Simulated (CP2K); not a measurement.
# BBr2F (dibromofluoroborane): GFN1-xTB

What is the vertical ionisation energy of BBr2F (dibromofluoroborane) at GFN1-xTB? 

The results are computed with CP2K 2026.2.

15 further runs of the same task are left out: 11 that didn't finish, 4 set aside as unsound or not needed.

## (1) Starting point

The species is BBr2F (4 atoms), meant as a singlet with charge 0. As SMILES, `FB(Br)Br`. Geometry: relaxed at PBE0-D4/def2-TZVP.

Bond lengths: F1–B2 1.307 Å, B2–Br3 1.901 Å, B2–Br4 1.901 Å. Angles: F1–B2–Br3 119.1°, F1–B2–Br4 119.1°, Br3–B2–Br4 121.7°.

## (2) The energy at GFN1-xTB

Input file qs.inp:

```
&GLOBAL
  PROJECT qs
  RUN_TYPE ENERGY
  PRINT_LEVEL MEDIUM
&END

&FORCE_EVAL
  METHOD QS
  &DFT
    ! Quickstep
    &QS
      METHOD XTB
      EPS_DEFAULT 1.0E-10
      &XTB
        GFN_TYPE 1
        CHECK_ATOMIC_CHARGES F
      &END
    &END
    &POISSON
      PERIODIC NONE
      POISSON_SOLVER ANALYTIC
    &END
    ! SCF settings
    &SCF
      SCF_GUESS ATOMIC
      EPS_SCF 1.0E-07
      MAX_SCF 80
      ADDED_MOS 2
      &DIAGONALIZATION
        ALGORITHM STANDARD
      &END
      &MIXING
        METHOD DIRECT_P_MIXING
        ALPHA 0.4
      &END
      &SMEAR ON
        METHOD FERMI_DIRAC
        ELECTRONIC_TEMPERATURE [K] 300
      &END
    &END
    &PRINT
      &MOMENTS
        PERIODIC F
        REFERENCE COM
        MAX_MOMENT 1
      &END
      &MO ON
        ENERGIES T
        OCCUPATION_NUMBERS T
        NDIGITS 6
        &EACH
          QS_SCF 0
        &END
        ADD_LAST NUMERIC
      &END
      &HIRSHFELD OFF
      &END
    &END
  &END
  &SUBSYS
    ! vacuum box
    &CELL
      ABC 14.3 14.7 13.8
      PERIODIC NONE
    &END
    &COORD
      F      8.287010     8.070825     7.463635
      B      7.094420     7.648635     7.133425
      Br     6.487420     5.975445     7.800715
      Br     6.012990     8.724555     5.999285
    &END
  &END
&END
```

On the command line:

```console
$ OMP_NUM_THREADS=1 cp2k.psmp qs.inp > qs.out
```

Output:

```text
CP2K| version string:                                       CP2K version 2026.2
[...]
 GLOBAL| Method name                                                        CP2K
[...]
 GLOBAL| Run type                                                         ENERGY
[...]
                             - Atoms:                                          4
[...]
                             - Spherical basis functions:                     26
[...]
 Number of electrons:                                                         24
[...]
     1 P_Mix/Diag. 0.40E+00    0.0     1.11125227       -14.2872301038 -1.43E+01
[...]
    16 DIIS/Diag.  0.29E-07    0.0     0.00000002       -14.4101427683 -4.90E-13
  *** SCF run converged in    16 steps ***
[...]
  Fermi energy:                                                -0.30104596658786
[...]
 TB_DIPOLE| Moment [Debye]         -0.75972503      -0.26921418      -0.21065377
 TB_DIPOLE| Derivative [a.u.]       0.00000000       0.00000000       0.00000000
[...]
 ENERGY| Total FORCE_EVAL ( QS ) energy [hartree]            -14.410142768282602
[...]
```

It took 0.34 s on 1 thread of Arm Neoverse V1, shared host.

## (3) The doublet cation, same level

Input file mol.inp:

```
&GLOBAL
 PROJECT mol
 RUN_TYPE ENERGY
 PRINT_LEVEL MEDIUM
&END GLOBAL

&FORCE_EVAL
 METHOD QUICKSTEP
 &DFT
  CHARGE 1
  MULTIPLICITY 2
  UKS T
  &QS
   METHOD XTB
   EPS_DEFAULT 1.0E-10
   &XTB
    GFN_TYPE 1
    CHECK_ATOMIC_CHARGES F
   &END XTB
  &END QS
  &POISSON
   PERIODIC NONE
   POISSON_SOLVER ANALYTIC
  &END POISSON
  &SCF
   SCF_GUESS ATOMIC
   EPS_SCF 1.0E-07
   MAX_SCF 40
   &OT
    MINIMIZER CG
    PRECONDITIONER FULL_SINGLE_INVERSE
   &END OT
   &OUTER_SCF
    EPS_SCF 1.0E-07
    MAX_SCF 10
   &END OUTER_SCF
  &END SCF
  &PRINT
   &MOMENTS
    PERIODIC F
    REFERENCE COM
    MAX_MOMENT 1
   &END MOMENTS
   &MO_CUBES
    NLUMO 3
    NHOMO -1
    WRITE_CUBE F
   &END MO_CUBES
   &HIRSHFELD OFF
   &END HIRSHFELD
  &END PRINT
 &END DFT
 &SUBSYS
  &CELL
   ABC 14.3 14.7 13.8
   PERIODIC NONE
  &END CELL
  &COORD
   F      8.287010     8.070825     7.463635
   B      7.094420     7.648635     7.133425
   Br     6.487420     5.975445     7.800715
   Br     6.012990     8.724555     5.999285
  &END COORD
 &END SUBSYS
&END FORCE_EVAL
```

On the command line:

```console
$ OMP_NUM_THREADS=1 cp2k.psmp -i mol.inp > mol.out 2>&1
```

Output:

```text
CP2K| version string:                                       CP2K version 2026.2
[...]
 GLOBAL| Method name                                                        CP2K
[...]
 GLOBAL| Run type                                                         ENERGY
[...]
                             - Atoms:                                          4
[...]
                             - Spherical basis functions:                     26
[...]
 Number of electrons:                                                         12
[...]
     1 OT CG       0.80E-01    0.0     0.05962007       -13.7049974893 -1.37E+01
[...]
    24 OT CG       0.19E+00    0.0     0.00000009       -13.7985312194 -9.86E-13
  *** SCF run converged in    24 steps ***
[...]
 TB_DIPOLE| Moment [Debye]         -0.05083331      -0.01837283      -0.01463833
 TB_DIPOLE| Derivative [a.u.]       0.00000000       0.00000000       0.00000000
[...]
 ENERGY| Total FORCE_EVAL ( QS ) energy [hartree]            -13.798531219418797
[...]
```

Wall time 0.81 s (1 thread of Arm Neoverse V1, shared host).

## (4) Summary of results

Level: GFN1-xTB.

| quantity | value |
| --- | --- |
| singlet BBr2F: total energy | -14.41014 Eh |
| singlet BBr2F: dipole moment (from atomic charges alone) | 0.83 D |
| singlet BBr2F: HOMO energy | -12.10 eV |
| singlet BBr2F: LUMO energy | -7.30 eV |
| singlet BBr2F: HOMO–LUMO gap | 4.80 eV |
| singlet BBr2F: dispersion energy | -3.36 kJ/mol |
| doublet cation: total energy | -13.79853 Eh |
| doublet cation: HOMO energy (highest over α and β) | -21.16 eV |
| doublet cation: dispersion energy | -3.36 kJ/mol |
| vertical ionisation energy (to the doublet cation) | 16.643 eV |

The vertical ionisation energy comes to 16.64 eV (1606 kJ/mol). xTB total energies overstate such differences by several eV unless an empirical shift is taken off; none is applied here. The dipole (singlet BBr2F) comes from point charges on the atoms alone, without atomic dipoles, so it is partial.
